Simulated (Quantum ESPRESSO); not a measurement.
The system is ZrSc2F.

```xyz
4
Lattice="3.8624 0.0000 0.0000 -1.9312 3.3449 0.0000 0.0000 0.0000 4.8908" Properties=species:S:1:pos:R:3 pbc="T T T"
Zr    0.0000    2.2300    0.0000
Sc    0.0000    0.0000    1.2236
Sc    0.0000    0.0000    3.6672
F     1.9312    1.1150    2.4454
```

The cell was built by a generator and needn't be a form met in nature.

Base run:

| Property | Result |
| --- | --- |
| Program | Quantum ESPRESSO 7.5 |
| Functional | PBE |
| Potentials or basis | SSSP 1.3 efficiency PBE |
| Cutoff | 816 eV |
| Density cutoff | 5987 eV |
| k mesh | 8 × 8 × 6 |
| Occupations | fermi-dirac, width 0.05 eV |
| Spin | no spin polarisation |

Its results: band gap on the k mesh none (metal or under the smearing width); pressure 28.9 GPa; largest force 3.842 eV/Å.

Question: The run is repeated on the same cell with these changes: potentials or basis from SSSP 1.3 efficiency PBE to GBRV 1.5 LDA; cutoff from 816 eV to 612 eV; density cutoff from 5987 eV to 4898 eV; dispersion from none to D3(BJ). What comes out?

Answer: Band gap on the k mesh none (metal or under the smearing width); pressure 24.2 GPa; largest force 3.826 eV/Å.

Caveats: an odd number of electrons without spin polarisation forces a metal; a magnetic or distorted state may lie lower; the pressure on the cell as given is tens of GPa (some runs); the potentials were made for another functional, which shifts forces and pressure (some runs); so large a pressure means that the cell lies far from this level's equilibrium, or that cutoff or potentials fall short (some runs); pairwise dispersion overbinds metals, which lowers pressure and volume (some runs).

Not every run made on this cell is shown here.

Cost: of two timed runs behind this (inputs of 4 atoms), the shorter took 54 s of wall time and the longer 70 s, on one thread of Intel Xeon Platinum 8488C (Sapphire Rapids). Of these: PBE single point, 54 s. The hosts were shared, so the times are rough.
